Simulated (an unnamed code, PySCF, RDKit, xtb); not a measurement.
# Which structure has the formula CH6BeSeSi?, part 2 of 2

Task: start from the formula CH6BeSeSi, draw up candidate structures, narrow them down in stages, and characterise the one that lies lowest at 298.15 K.

xtb, the unnamed code and PySCF; isolated molecules. Earlier steps stand in the parts before.

### Step 11. The final energy

Each finalist gets a single point at CCSD(T)/def2-SVP + MP2/def2-TZVPP - MP2/def2-SVP.

c620b, CCSD(T)/def2-SVP:

Input file input.yaml:

```yaml
crystal:
  periodic: [false, false, false]
  atoms:
    - {symbol: C, position_ang: [1.206033, -0.126752, 0.274429]}
    - {symbol: Be, position_ang: [0.734114, -0.746574, -1.206459]}
    - {symbol: Se, position_ang: [0.167555, -1.477640, -3.017981]}
    - {symbol: Si, position_ang: [-0.486057, -3.376489, -1.921240]}
    - {symbol: H, position_ang: [-0.215825, -3.224582, -0.455036]}
    - {symbol: H, position_ang: [0.277308, -4.553558, -2.427126]}
    - {symbol: H, position_ang: [-1.946545, -3.607674, -2.115333]}
    - {symbol: H, position_ang: [0.375135, -0.108639, 1.001418]}
    - {symbol: H, position_ang: [1.572574, 0.911246, 0.184206]}
    - {symbol: H, position_ang: [2.021875, -0.714144, 0.731076]}
basis:
  gaussian:
    orbitals: def2-SVP
correlation:
  method: ccsd_t
  frozen_orbitals: {C: 1, Se: 9, Si: 5, Be: 0, H: 0}
```

Launch:

```console
$ dft run input.yaml --threads 2 --pin off --max-ram 4350MiB --events-out events.jsonl --progress --plain --runs-dir runs
```

Output, cut to the lines that bear on the results:

```text
Warning: RAYON_NUM_THREADS=2 ignored (pool sized by the plan → 2); use --threads N
Functional definition: HF
  name "HF"
[...]
1059 factors; integrals over basis functions are off by at most 1.2e-3 eV
[...]
mean field -74679.24116397 eV, -2744.4114933682 hartree, gradient 2.7e-6 eV, S^2 0.000000; 0 other end points of the search recorded, 0 dependent functions left out
15 core orbitals not correlated, not the lowest: weight in the atoms' cores, before any rotation towards them, 1.000 or more for the frozen orbitals, at most 0.000 for the correlated occupied ones
reference -74679.24116397 eV, -2744.4114933682 hartree; 17, 17 occupied and 71, 71 virtual orbitals, 1059 factors
second order -13.96406013 eV of doubles, -0.00000000 eV of singles
cycle   1  -14.67272437 eV  change   -7.1e-1 eV  update   8.2e-2
[...]
cycle   8  -15.14666398 eV  change   -2.9e-5 eV  update   2.4e-5
perturbative correction -0.40094092 eV, -0.0147343071 hartree
Total energy: -74694.78876887 eV, -2744.9828573096 hartree
```

It took 8.1 s on 2 threads of Arm Neoverse V1, shared host.

### Step 12. c620b at MP2/def2-TZVPP

Input file input.yaml:

```yaml
basis:
  gaussian:
    orbitals: def2-TZVPP
crystal:
  periodic: [false, false, false]
  atoms:
    - symbol: C
      position_ang: [1.206033, -0.126752, 0.274429]
    - symbol: Be
      position_ang: [0.734114, -0.746574, -1.206459]
    - symbol: Se
      position_ang: [0.167555, -1.477640, -3.017981]
    - symbol: Si
      position_ang: [-0.486057, -3.376489, -1.921240]
    - symbol: H
      position_ang: [-0.215825, -3.224582, -0.455036]
    - symbol: H
      position_ang: [0.277308, -4.553558, -2.427126]
    - symbol: H
      position_ang: [-1.946545, -3.607674, -2.115333]
    - symbol: H
      position_ang: [0.375135, -0.108639, 1.001418]
    - symbol: H
      position_ang: [1.572574, 0.911246, 0.184206]
    - symbol: H
      position_ang: [2.021875, -0.714144, 0.731076]
correlation:
  method: mp2
  frozen_orbitals: {C: 1, Se: 9, Si: 5, Be: 0, H: 0}
```

Launch:

```console
$ dft run input.yaml --threads 2 --pin off --max-ram 4350MiB --events-out events.jsonl --progress --plain --runs-dir runs
```

Output, cut to the lines that bear on the results:

```text
Warning: RAYON_NUM_THREADS=2 ignored (pool sized by the plan → 2); use --threads N
[... 2 set-up lines as earlier in the session ...]
[...]
1359 factors; integrals over basis functions are off by at most 1.2e-3 eV
[...]
mean field -74691.86881852 eV, -2744.8755511136 hartree, gradient 2.6e-6 eV, S^2 0.000000; 0 other end points of the search recorded, 0 dependent functions left out
15 core orbitals not correlated, not the lowest: weight in the atoms' cores, before any rotation towards them, 1.000 or more for the frozen orbitals, at most 0.000 for the correlated occupied ones
reference -74691.86881852 eV, -2744.8755511136 hartree; 17, 17 occupied and 192, 192 virtual orbitals, 1359 factors
second order -17.63649290 eV of doubles, -0.00000000 eV of singles
Total energy: -74709.50531142 eV, -2745.5236802732 hartree
```

Run time: 4.8 s. Hardware: 2 threads of Arm Neoverse V1, shared host.

### Step 13. c138a at CCSD(T)/def2-SVP

Input file input.yaml:

```yaml
crystal:
  periodic: [false, false, false]
  atoms:
    - {symbol: C, position_ang: [-0.757348, -0.734348, -1.025538]}
    - {symbol: Be, position_ang: [3.373943, -1.412414, -0.382004]}
    - {symbol: Se, position_ang: [1.931466, -1.334631, 1.045935]}
    - {symbol: Si, position_ang: [0.568446, -2.006587, -0.676458]}
    - {symbol: H, position_ang: [-1.384430, -0.580728, -0.134322]}
    - {symbol: H, position_ang: [-1.402688, -1.068972, -1.853112]}
    - {symbol: H, position_ang: [-0.303594, 0.229843, -1.298149]}
    - {symbol: H, position_ang: [-0.020157, -3.337665, -0.347544]}
    - {symbol: H, position_ang: [1.454708, -2.182237, -1.880186]}
    - {symbol: H, position_ang: [4.357285, -1.439522, -1.284301]}
basis:
  gaussian:
    orbitals: def2-SVP
correlation:
  method: ccsd_t
  frozen_orbitals: {C: 1, Se: 9, Si: 5, Be: 0, H: 0}
```

Launch:

```console
$ dft run input.yaml --threads 2 --pin off --max-ram 4350MiB --events-out events.jsonl --progress --plain --runs-dir runs
```

Output, cut to the lines that bear on the results:

```text
Warning: RAYON_NUM_THREADS=2 ignored (pool sized by the plan → 2); use --threads N
[... 2 set-up lines as earlier in the session ...]
[...]
1059 factors; integrals over basis functions are off by at most 1.1e-3 eV
[...]
mean field -74679.16960468 eV, -2744.4088636129 hartree, gradient 6.7e-6 eV, S^2 0.000000; 0 other end points of the search recorded, 0 dependent functions left out
15 core orbitals not correlated, not the lowest: weight in the atoms' cores, before any rotation towards them, 1.000 or more for the frozen orbitals, at most 0.000 for the correlated occupied ones
reference -74679.16960468 eV, -2744.4088636129 hartree; 17, 17 occupied and 71, 71 virtual orbitals, 1059 factors
second order -14.01492496 eV of doubles, -0.00000000 eV of singles
cycle   1  -14.68757765 eV  change   -6.7e-1 eV  update   8.3e-2
[...]
cycle   8  -15.16703819 eV  change   -3.5e-5 eV  update   3.3e-5
perturbative correction -0.41568148 eV, -0.0152760126 hartree
Total energy: -74694.75232435 eV, -2744.9815179983 hartree
```

Wall time 8.1 s (2 threads of Arm Neoverse V1, shared host).

### Step 14. Putting it together

Energies in kcal/mol from c620b; G adds the thermal terms to the CCSD(T)/def2-SVP + MP2/def2-TZVPP - MP2/def2-SVP energy. The columns left of the relaxed level are at the tight-binding geometries, except for labels with r, relaxed at the screening level.

```tsv
label	SMILES	spin	r2SCAN-D4/def2-SVP	PBE0-D3(BJ)/def2-SVP	HF/def2-SVP	MP2/def2-SVP	CCSD(T)/def2-SVP + MP2/def2-TZVPP - MP2/def2-SVP	G	share at equilibrium	T1
c620b	[CH3][Be][Se][SiH3]	singlet	0.0	0.0	0.0	0.0	0.0	0.0	95.5 %	0.009
c138a	[BeH][Se][SiH2]C	singlet	3.5	1.5	1.7	0.5	1.2	1.8	4.5 %	0.009
c126ar	[CH3][Be][SiH2][SeH]	singlet	23.5	29.1	31.2	33.1	30.7	28.6	< 0.1 %	0.009
```

Lowest found: c620b, `[CH3][Be][Se][SiH3]`, a singlet of point group C1. Bond lengths: C1–Be2 1.673 Å, Be2–Se3 2.034 Å, Se3–Si4 2.288 Å, Si4–H5 1.499 Å, Si4–H6 1.491 Å, Si4–H7 1.491 Å, C1–H8 1.104 Å, C1–H9 1.105 Å, C1–H10 1.104 Å. Some angles: C1–Be2–Se3 179.3°, Be2–Se3–Si4 87.2°, Be2–C1–H8 112.1°, Be2–C1–H9 111.7°, Be2–C1–H10 112.2°, Se3–Si4–H5 109.5°, Se3–Si4–H6 110.3°, Se3–Si4–H7 110.2°, H8–C1–H9 106.7°, H8–C1–H10 107.0°.

```xyz
10

C     1.2060   -0.1268    0.2744
Be    0.7341   -0.7466   -1.2065
Se    0.1676   -1.4776   -3.0180
Si   -0.4861   -3.3765   -1.9212
H    -0.2158   -3.2246   -0.4550
H     0.2773   -4.5536   -2.4271
H    -1.9465   -3.6077   -2.1153
H     0.3751   -0.1086    1.0014
H     1.5726    0.9112    0.1842
H     2.0219   -0.7141    0.7311
```

### Step 15. Density, orbitals and dipole (PBE0/def2-TZVPD)

Input file input.yaml:

```yaml
crystal:
  periodic: [false, false, false]
  atoms:
    - {symbol: C, position_ang: [1.206033, -0.126752, 0.274429]}
    - {symbol: Be, position_ang: [0.734114, -0.746574, -1.206459]}
    - {symbol: Se, position_ang: [0.167555, -1.477640, -3.017981]}
    - {symbol: Si, position_ang: [-0.486057, -3.376489, -1.921240]}
    - {symbol: H, position_ang: [-0.215825, -3.224582, -0.455036]}
    - {symbol: H, position_ang: [0.277308, -4.553558, -2.427126]}
    - {symbol: H, position_ang: [-1.946545, -3.607674, -2.115333]}
    - {symbol: H, position_ang: [0.375135, -0.108639, 1.001418]}
    - {symbol: H, position_ang: [1.572574, 0.911246, 0.184206]}
    - {symbol: H, position_ang: [2.021875, -0.714144, 0.731076]}
basis:
  gaussian: {orbitals: def2-TZVPD}
output: {forces: true, orbitals: {seedname: orbitals}}
hamiltonian: {xc: pbe0}
```

Launch:

```console
$ dft run input.yaml --threads 2 --pin off --max-ram 4350MiB --events-out events.jsonl --progress --plain --runs-dir runs
```

Output, cut to the lines that bear on the results:

```text
Warning: RAYON_NUM_THREADS=2 ignored (pool sized by the plan → 2); use --threads N
[... 2 set-up lines as earlier in the session ...]
[...]
1386 factors; their error is unknown
[...]
mean field -74752.74330730 eV, -2747.1126473139 hartree, gradient 1.4e-5 eV, S^2 0.000000; 0 other end points of the search recorded, 0 dependent functions left out
[...]
reference -74752.74335210 eV, -2747.1126489604 hartree; 32, 32 occupied and 181, 181 virtual orbitals, 1386 factors
[...]
Atom 5 at     0.277308    -4.553558    -2.427126 Å, force    -0.071909     0.115682     0.044717 eV/Å
Atom 6 at    -1.946545    -3.607674    -2.115333 Å, force     0.140288     0.025317     0.015087 eV/Å
Atom 7 at     0.375135    -0.108639     1.001418 Å, force     0.218648    -0.007475    -0.193256 eV/Å
Atom 8 at     1.572574     0.911246     0.184206 Å, force    -0.092453    -0.265668     0.027507 eV/Å
Atom 9 at     2.021875    -0.714144     0.731076 Å, force    -0.217179     0.152888    -0.121329 eV/Å
Dipole moment:     0.001344    -0.049510     0.159269 e Å
```

It took 8.1 s on 2 threads of Arm Neoverse V1, shared host; peak memory 0.59 GiB.

### Step 16. Frequencies after a tight-binding relaxation (GFN2-xTB)

Input file start.xyz:

```xyz
10
c620b
C      1.206033    -0.126752     0.274429
Be     0.734114    -0.746574    -1.206459
Se     0.167555    -1.477640    -3.017981
Si    -0.486057    -3.376489    -1.921240
H     -0.215825    -3.224582    -0.455036
H      0.277308    -4.553558    -2.427126
H     -1.946545    -3.607674    -2.115333
H      0.375135    -0.108639     1.001418
H      1.572574     0.911246     0.184206
H      2.021875    -0.714144     0.731076
```

Launch:

```console
$ xtb start.xyz --gfn 2 --ohess tight
```

Output, cut to the lines that bear on the results:

```text
[...]
         ::                     SUMMARY                     ::
         :::::::::::::::::::::::::::::::::::::::::::::::::::::
         :: total energy             -10.816565366127 Eh    ::
         :: gradient norm              0.000250106624 Eh/a0 ::
         :: HOMO-LUMO gap              4.159848860344 eV    ::
         ::.................................................::
         :: SCC energy               -10.923177991142 Eh    ::
         :: -> isotropic ES           -0.007474396593 Eh    ::
         :: -> anisotropic ES          0.001776990085 Eh    ::
         :: -> anisotropic XC          0.001557774967 Eh    ::
         :: -> dispersion             -0.004792182143 Eh    ::
         :: repulsion energy           0.106612625015 Eh    ::
         :: add. restraining           0.000000000000 Eh    ::
         :: total charge               0.000000000000 e     ::
         :::::::::::::::::::::::::::::::::::::::::::::::::::::
[...]
          | TOTAL ENERGY              -10.816565366184 Eh   |
          | TOTAL ENTHALPY            -10.747001257772 Eh   |
          | TOTAL FREE ENERGY         -10.788528442546 Eh   |
          | GRADIENT NORM               0.000250102515 Eh/α |
[...]
```

### Step 17. Electronic excitations (TD-PBE0/def2-SVPD)

An in-house driver calls PySCF's response routines at TD-PBE0/def2-SVPD; it has no typed input.

Output:

```text
coarse grid: 38840 points
cycle   1  E = -2746.6216935721  dE = -8.418e-01  |g| = 3.817e-01  |ddm| = 3.817e+00
cycle   2  E = -2746.6130304080  dE =  8.663e-03  |g| = 4.070e-01  |ddm| = 1.055e+00
cycle   3  E = -2746.6624152090  dE = -4.938e-02  |g| = 4.142e-02  |ddm| = 5.454e-01
cycle   4  E = -2746.6627052680  dE = -2.901e-04  |g| = 7.374e-03  |ddm| = 5.279e-02
cycle   5  E = -2746.6627141015  dE = -8.834e-06  |g| = 2.875e-03  |ddm| = 1.699e-02
final grid: 79472 points
cycle   6  E = -2746.6627533898  dE =  1.024e-06  |g| = 3.407e-03  |ddm| = 1.048e-02
cycle   7  E = -2746.6627515438  dE =  1.846e-06  |g| = 4.207e-03  |ddm| = 1.206e-02
cycle   8  E = -2746.6627573480  dE = -5.804e-06  |g| = 2.085e-04  |ddm| = 6.610e-03
cycle   9  E = -2746.6627573592  dE = -1.121e-08  |g| = 1.757e-05  |ddm| = 3.280e-04
cycle  10  E = -2746.6627573593  dE = -1.251e-10  |g| = 2.703e-06  |ddm| = 4.330e-05
converged SCF energy = -2746.6627573593

Static polarisability (au): isotropic 85.451, principal 70.935 85.982 99.437

Singlet excitations
state   eV       nm        f      main configurations
  1   5.2306    237.0   0.00912   H->L 0.97
  2   5.6493    219.5   0.02406   H->L+1 0.83, H->L+3 0.14
  3   6.0333    205.5   0.01299   H->L+3 0.69, H->L+1 0.13, H->L+2 0.10
  4   6.0348    205.4   0.06691   H->L+2 0.83, H->L+3 0.08
  5   6.5000    190.7   0.00325   H-1->L 0.88
  6   6.8109    182.0   0.00593   H->L+4 0.41, H-1->L+2 0.37, H->L+5 0.17
  7   6.9129    179.4   0.00001   H-1->L+2 0.56, H->L+4 0.33
  8   6.9851    177.5   0.07124   H-1->L+1 0.56, H-2->L 0.24

Triplet excitations (Tamm-Dancoff, eV): 4.9479 5.1975 5.3865
```

The roots found:

```tsv
excited state	energy (eV)	strength
1	5.231	0.0091
2	5.649	0.0241
3	6.033	0.0130
4	6.035	0.0669
5	6.500	0.0032
6	6.811	0.0059
7	6.913	0.0000
8	6.985	0.0712
```

### Step 18. NMR shieldings (GIAO PBE0/pcSseg-1)

An in-house driver calls PySCF's response routines at GIAO PBE0/pcSseg-1; it has no typed input.

Output:

```text
coarse grid: 38840 points
cycle   1  E = -2746.7578020650  dE = -9.438e-01  |g| = 7.367e-01  |ddm| = 2.916e+00
cycle   2  E = -2746.7548465405  dE =  2.956e-03  |g| = 5.054e-01  |ddm| = 7.214e-01
cycle   3  E = -2746.8008927180  dE = -4.605e-02  |g| = 1.338e-01  |ddm| = 4.713e-01
cycle   4  E = -2746.8055847804  dE = -4.692e-03  |g| = 2.116e-02  |ddm| = 1.126e-01
cycle   5  E = -2746.8056464455  dE = -6.167e-05  |g| = 2.912e-03  |ddm| = 1.699e-02
cycle   6  E = -2746.8056490330  dE = -2.588e-06  |g| = 1.441e-03  |ddm| = 5.070e-03
final grid: 79472 points
cycle   7  E = -2746.8056951959  dE =  2.706e-07  |g| = 1.849e-03  |ddm| = 3.720e-03
cycle   8  E = -2746.8056946730  dE =  5.230e-07  |g| = 2.444e-03  |ddm| = 4.757e-03
cycle   9  E = -2746.8056960991  dE = -1.426e-06  |g| = 1.101e-04  |ddm| = 2.663e-03
cycle  10  E = -2746.8056961022  dE = -3.068e-09  |g| = 6.048e-06  |ddm| = 1.068e-04
cycle  11  E = -2746.8056961022  dE = -4.547e-12  |g| = 3.021e-06  |ddm| = 9.365e-06
converged SCF energy = -2746.8056961022

GIAO shielding tensors (ppm)
atom      isotropic    diamagn.    paramagn.     s11        s22        s33       span
  0 C      196.223     253.654     -57.431    193.548    193.658    201.462      7.915
  1 Be      80.559     145.432     -64.873     38.887     41.737    161.053    122.166
  2 Se    2403.590    3006.683    -603.093   2089.255   2461.541   2659.975    570.720
  3 Si     423.078     878.095    -455.017    364.749    445.689    458.797     94.048
  4 H       26.373      28.757      -2.384     21.746     25.689     31.683      9.938
  5 H       26.599      26.582       0.017     22.248     24.159     33.391     11.143
  6 H       26.598      27.494      -0.896     22.249     24.157     33.389     11.140
  7 H       31.602      31.516       0.085     27.420     29.084     38.300     10.880
  8 H       31.669      30.062       1.607     27.564     28.494     38.949     11.384
  9 H       31.605      29.270       2.334     27.434     29.017     38.363     10.928
```

Isotropic shieldings, averaged over atoms that the bond graph makes equivalent (absolute, not shifts; non-relativistic, which misses 10 ppm and more beside bromine and heavier atoms):

```tsv
atoms	shielding (ppm)
C1	196.2
Be2	80.6
Se3	2403.6
Si4	423.1
H5, H6, H7	26.52
H8, H9, H10	31.63
```

### Step 19. The cation at the same geometry (PBE0/def2-TZVPD)

Edit input.yaml of step 15 so:

```diff
@@ -14,4 +14,9 @@
 basis:
-  gaussian: {orbitals: def2-TZVPD}
-output: {forces: true, orbitals: {seedname: orbitals}}
-hamiltonian: {xc: pbe0}
+  gaussian:
+    orbitals: def2-TZVPD
+magnetization:
+  spin_polarized: true
+  initial_magnetization: 1
+total_charge: 1
+hamiltonian:
+  xc: pbe0
```

Launch:

```console
$ dft run input.yaml --threads 2 --pin off --max-ram 4350MiB --events-out events.jsonl --progress --plain --runs-dir runs
```

Output, cut to the lines that bear on the results:

```text
Warning: RAYON_NUM_THREADS=2 ignored (pool sized by the plan → 2); use --threads N
[... 2 set-up lines as earlier in the session ...]
[...]
1386 factors; their error is unknown
[...]
mean field -74743.47580784 eV, -2746.7720729907 hartree, gradient 1.2e-5 eV, S^2 0.754615; 5 other end points of the search recorded, 0 dependent functions left out
reference -74743.47584638 eV, -2746.7720744070 hartree; 32, 31 occupied and 181, 182 virtual orbitals, 1386 factors
Total energy: -74743.47584638 eV, -2746.7720744070 hartree
```

Wall time 19 s (2 threads of Arm Neoverse V1, shared host); peak memory 0.79 GiB.

Difference from the parent: 9.27 eV.

### Step 20. The anion at the same geometry (PBE0/def2-TZVPD)

Edit input.yaml of step 19 so:

```diff
@@ -16,2 +16,3 @@
     orbitals: def2-TZVPD
+total_charge: -1
 magnetization:
@@ -19,4 +20,5 @@
   initial_magnetization: 1
-total_charge: 1
 hamiltonian:
-  xc: pbe0
+  xc: {name: PBE0}
+scf:
+  lower_state_search: "off"
```

Launch:

```console
$ dft run input.yaml --threads 2 --pin off --max-ram 4350MiB --events-out events.jsonl --progress --plain --runs-dir runs
```

Output, cut to the lines that bear on the results:

```text
Warning: RAYON_NUM_THREADS=2 ignored (pool sized by the plan → 2); use --threads N
[... 2 set-up lines as earlier in the session ...]
[...]
1386 factors; their error is unknown
[...]
mean field -74752.27662618 eV, -2747.0954970993 hartree, gradient 6.4e-6 eV, S^2 0.751106; 0 other end points of the search recorded, 0 dependent functions left out
reference -74752.27667504 eV, -2747.0954988948 hartree; 33, 32 occupied and 180, 181 virtual orbitals, 1386 factors
Total energy: -74752.27667504 eV, -2747.0954988948 hartree
Checks for a lower state left out: stability, starts, cluster_reference, orbital_swaps, neighbouring_geometries, increment
```

It took 10 s on 2 threads of Arm Neoverse V1, shared host; peak memory 0.69 GiB.

Parent less the species with the added electron: -0.47 eV. The extra electron isn't bound at this geometry, so the number measures the basis, not the molecule.

### Step 21. The triplet at the same geometry (PBE0/def2-TZVPD)

Edit input.yaml of step 20 so:

```diff
@@ -16,9 +16,6 @@
     orbitals: def2-TZVPD
-total_charge: -1
+hamiltonian:
+  xc: pbe0
 magnetization:
   spin_polarized: true
-  initial_magnetization: 1
-hamiltonian:
-  xc: {name: PBE0}
-scf:
-  lower_state_search: "off"
+  initial_magnetization: 2
```

Launch:

```console
$ dft run input.yaml --threads 2 --pin off --max-ram 4350MiB --events-out events.jsonl --progress --plain --runs-dir runs
```

Output, cut to the lines that bear on the results:

```text
Warning: RAYON_NUM_THREADS=2 ignored (pool sized by the plan → 2); use --threads N
[... 2 set-up lines as earlier in the session ...]
[...]
1386 factors; their error is unknown
[...]
mean field -74747.71551069 eV, -2746.9278791964 hartree, gradient 1.3e-5 eV, S^2 2.006298; 8 other end points of the search recorded, 0 dependent functions left out
reference -74747.71557561 eV, -2746.9278815825 hartree; 33, 31 occupied and 180, 182 virtual orbitals, 1386 factors
Total energy: -74747.71557561 eV, -2746.9278815825 hartree
```

Run time: 33 s. Hardware: 2 threads of Arm Neoverse V1, shared host; peak memory 0.84 GiB.

It lies 5.03 eV above the singlet.

### Step 22. Results

What follows sums up all 2 parts.

| quantity | value |
| --- | --- |
| lowest structure found | [CH3][Be][Se][SiH3], singlet, C1 |
| next finalist | [BeH][Se][SiH2]C, singlet, 1.8 kcal/mol higher in G |
| share at equilibrium, among the finalists | 95.5 % |
| funnel | 97 starts, 63 minima at GFN2-xTB, 12 screening runs, 3 rescued, 3 relaxed, 3 ranked |
| harmonic wavenumbers, lowest and highest (PBE0-D3(BJ)/def2-SVP) | 38 and 3133 cm⁻¹ |
| rotational constants, same geometry | 0.1363, 0.07361, 0.04906 cm⁻¹ |
| dipole moment (PBE0/def2-TZVPD) | 0.80 D |
| HOMO energy (PBE0/def2-TZVPD) | -7.24 eV |
| LUMO energy (PBE0/def2-TZVPD) | -0.62 eV |
| HOMO–LUMO gap (PBE0/def2-TZVPD) | 6.62 eV |
| lowest excitation (TD-PBE0/def2-SVPD) | 5.23 eV (f = 0.009) |
| lowest triplet excitation, same level, Tamm-Dancoff | 4.95 eV |
| vertical ionisation energy | 9.27 eV |
| vertical electron affinity | -0.47 eV (unbound: the value depends on the basis) |
| vertical triplet less singlet | +5.03 eV |

**Reading.** The lowest structure found is `[CH3][Be][Se][SiH3]`. The margin, 1.8 kcal/mol, is modest. r2SCAN-D4/def2-SVP, PBE0-D3(BJ)/def2-SVP, HF/def2-SVP and MP2/def2-SVP already put its bonding pattern lowest among the structures in one piece. Lowest found is not proven lowest: the search is finite, and each finalist counts with one conformer. Patterns outside the rules of the enumeration were met only by chance. The lowest isomer need not be the one that is made and kept in a bottle, which depends on barriers.
